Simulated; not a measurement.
# 8 H2O + 1 CH3CN in a periodic box: molecular dynamics, part 3 of 3

Aim: see how the packed molecules move, order and perhaps react. The start is relaxed first. Runs: 300 steps of 0.5 fs under a Langevin thermostat at 500 K; 400 steps of 0.75 fs at constant energy, with velocities drawn for 500 K. The molecules were packed at random to 0.94 g/cm³.

DFT PBEsol, plane waves, PAW, scalar-relativistic, no spin polarisation. Earlier steps stand in the parts before.

## (11) Snapshots as a file

Extended XYZ, with forces in eV/Å:

```xyz
30
Lattice="6.889 0.000 0.000 0.000 6.889 0.000 0.000 0.000 6.889" Properties=species:S:1:pos:R:3:forces:R:3 pbc="T T T" time_fs=99.8 T=365 dE=0.5118
O     0.965    7.019    6.251   -0.083    0.916   -1.348
H     1.771    7.282    6.749    0.193   -0.539    0.077
H     0.374    6.420    6.697   -0.147   -0.687    0.858
O     3.355    0.901    7.065   -0.560   -0.142    1.246
H     3.992    1.523    6.721    0.886    0.253   -1.170
H     2.880    1.536    7.657   -0.484    0.314    0.428
O     1.953    2.978    1.423   -0.615    0.070   -1.258
H     0.992    3.156    1.100    1.561   -0.661    0.791
H     2.058    3.025    2.382   -0.776   -0.120    0.031
O     6.672    2.620    6.725   -1.690    2.223    0.791
H     5.793    3.138    6.684    1.713   -1.004   -0.267
H     6.518    1.765    6.321    0.003   -0.831   -0.379
O     4.712    1.931    4.588    1.003   -0.659   -0.812
H     4.168    2.547    4.089   -0.323    0.493   -0.079
H     5.493    1.797    3.972   -0.461    0.194    0.968
O     4.378   -0.794    2.808   -0.256    1.648    1.698
H     4.052   -0.035    3.431    0.837   -1.712   -1.052
H     4.276   -0.397    1.937   -0.372    0.237   -0.926
O     0.304    6.234    2.126   -0.012   -1.612    1.246
H    -0.548    6.059    2.593   -0.222   -0.507    0.085
H     0.074    7.058    1.756   -0.173    2.235   -1.265
O     0.919    1.619    3.839    0.079   -0.012    0.523
H     1.202    1.458    4.772   -0.342    0.011   -0.286
H     0.778    0.697    3.547    0.108   -0.271   -0.454
C     1.928    4.338    4.749    1.649    0.362   -0.088
C     3.199    4.860    5.204   -2.006   -1.881   -0.677
N     4.186    5.315    5.536    2.616    1.061    1.079
H     1.518    3.591    5.394   -0.484   -0.365    0.974
H     1.403    5.277    4.796   -1.413    0.302   -0.584
H     2.042    3.837    3.780   -0.229    0.684   -0.149
30
Lattice="6.889 0.000 0.000 0.000 6.889 0.000 0.000 0.000 6.889" Properties=species:S:1:pos:R:3:forces:R:3 pbc="T T T" time_fs=200.2 T=590 dE=-0.3305
O     1.027    7.360    6.404   -1.513    0.054   -1.799
H     1.867    7.524    6.844    1.085   -0.154    0.823
H     0.481    6.636    6.797    0.587   -0.114    0.008
O     3.312    0.966    7.782   -0.440    0.552    0.668
H     4.054    1.231    7.222    0.003    0.481   -0.280
H     2.827    1.786    8.253    0.168   -0.532   -1.247
O     1.588    2.627    1.670    0.104    0.855   -0.082
H     0.904    3.210    1.143    0.547   -1.194    0.553
H     1.185    2.146    2.417   -0.558    0.078    0.275
O     6.606    3.623    7.055   -0.465   -1.187   -1.149
H     6.068    4.419    6.988   -0.218    1.415    0.478
H     6.153    3.177    6.290    0.915   -0.287    0.724
O     4.624    1.230    4.448    0.144    1.589   -1.109
H     4.522    1.873    3.661    0.192   -1.198    1.587
H     5.601    1.278    4.613   -0.357   -0.395   -0.499
O     4.415   -0.708    2.468    0.416   -1.338   -0.826
H     4.303   -0.353    3.344    0.449    0.851    1.231
H     4.059   -0.020    1.857   -0.737    0.348   -0.363
O    -0.200    6.062    1.361   -0.443   -1.867    0.361
H    -1.101    6.086    1.842   -0.033   -0.387    0.152
H    -0.002    6.971    1.323    0.579    2.420    0.231
O     0.539    0.855    3.808    0.250    0.556    1.282
H     0.794    0.656    4.790   -0.032    0.480   -0.519
H     0.779    0.034    3.376   -0.179   -0.774   -0.645
C     2.523    5.036    4.359    1.344   -0.707    0.636
C     3.764    4.917    5.157   -2.115    0.432   -2.026
N     4.701    5.074    5.794    1.438   -0.127    1.075
H     2.373    4.229    3.620   -0.096   -0.158    0.428
H     1.787    5.119    5.151   -0.994   -0.080   -0.055
H     2.591    5.939    3.755   -0.041    0.387    0.086
30
Lattice="6.889 0.000 0.000 0.000 6.889 0.000 0.000 0.000 6.889" Properties=species:S:1:pos:R:3:forces:R:3 pbc="T T T" time_fs=300.0 T=517 dE=-0.0570
O     1.324    6.924    5.945    0.955    0.890    0.787
H     1.751    7.758    6.317   -0.826   -0.405   -0.147
H     2.135    6.378    5.981   -0.104   -0.510   -0.041
O     3.100    1.707    7.571    0.110   -0.864   -2.337
H     3.453    2.102    6.748    0.313   -0.109    0.173
H     3.142    2.374    8.241   -0.406    0.822    1.131
O     1.907    2.283    2.902   -1.436   -1.329    1.317
H     1.422    3.024    2.494   -0.390   -0.275   -0.108
H     1.174    1.681    3.383    1.263    1.199   -1.366
O     7.202    3.974    7.189   -1.300   -1.355   -0.728
H     6.686    4.728    7.606    0.723   -0.191    0.044
H     6.460    3.467    6.746    1.127    0.491    0.414
O     4.532    1.246    4.498   -2.525    1.573    0.017
H     4.123    1.902    3.859    0.545   -0.903    0.830
H     5.260    0.818    4.033    1.426   -0.269   -0.535
O     4.176   -0.267    2.035    0.372   -0.915    0.017
H     3.999    0.076    2.937   -0.037    0.232   -0.351
H     3.772    0.326    1.361   -0.230    0.417    0.379
O    -0.114    6.155    1.342    2.172    0.201   -0.809
H    -1.049    6.352    1.321   -1.661    0.634    0.051
H     0.366    6.423    0.477   -0.782   -0.032    0.938
O    -0.143    0.397    3.631    1.479   -0.330    1.218
H     0.295   -0.089    4.390   -0.454    0.820   -0.149
H     0.199   -0.083    2.842   -0.517   -0.198   -0.996
C     2.595    4.589    4.232    1.914   -0.613    0.593
C     3.691    4.838    5.175    1.046    0.971    0.783
N     4.544    5.143    5.933   -1.463   -0.767   -1.159
H     3.029    4.242    3.267   -0.308    0.137    0.504
H     1.968    3.842    4.715   -0.421   -0.253   -0.240
H     2.065    5.501    4.073   -0.588    0.932   -0.231
```

Reading of run 2. The temperature starts at 500 K and averages 541 K in the second half, where it ranges from 395 to 680 K; the start was no minimum (force components up to 2.8 eV/Å), and the potential energy that it sheds (5 meV/atom) turns into motion. The total energy strays from its start by at most 0.74 meV/atom, 1.1 % of the mean kinetic energy, which is good for a step of 0.75 fs. Over the second half H atoms stand 1.6 Å (root mean square) from where they began, and the farthest move is 3.4 Å.

## (12) Summary of results

What follows sums up all 3 parts.

| quantity | value |
| --- | --- |
| relaxation of the start | 14 moves, 5.860 eV lower |
| run 1: length | 300 steps of 0.5 fs |
| run 1: temperature, first and last step | 483 and 552 K |
| run 1: temperature, second half | mean 453 K, from 346 to 556 K |
| run 1: potential energy, second half | +56 meV/atom from this run's first step |
| run 1: mean square displacement, second half | O 0.385, H 0.287, N 0.072, C 0.040 Å² |
| run 2: length | 400 steps of 0.75 fs |
| run 2: temperature, first and last step | 500 and 517 K |
| run 2: temperature, second half | mean 541 K, from 395 to 680 K |
| run 2: potential energy, second half | -5 meV/atom from this run's first step |
| run 2: largest change of the total energy | 0.74 meV/atom |
| run 2: mean square displacement, second half | H 2.5, O 1.5, C 1.4, N 0.724 Å² |

Mean temperatures of the second halves: 453 K, 541 K. In the last run: over the second half H atoms stand 1.6 Å (root mean square) from where they began, and the farthest move is 3.4 Å. Averages from a run of 300 fs with 30 atoms are rough. The nuclei move classically, without zero-point motion, which matters most for hydrogen.

Wall-clock times with 30 atoms in the input: PBEsol relaxation, 27 s; PBEsol dynamics run (2 runs), 5.6 to 7.2 min each. They ran on one thread of AMD EPYC 7R13 (Zen 3). Launch command: `dft run input.yaml --threads 1 --pin off --max-ram 3072MiB --backend cpu --events-out ev --progress --plain --runs-dir out`. The times give a sense of scale, and aren't a controlled comparison. The hosts were shared, so the times are rough. The program was a development build.
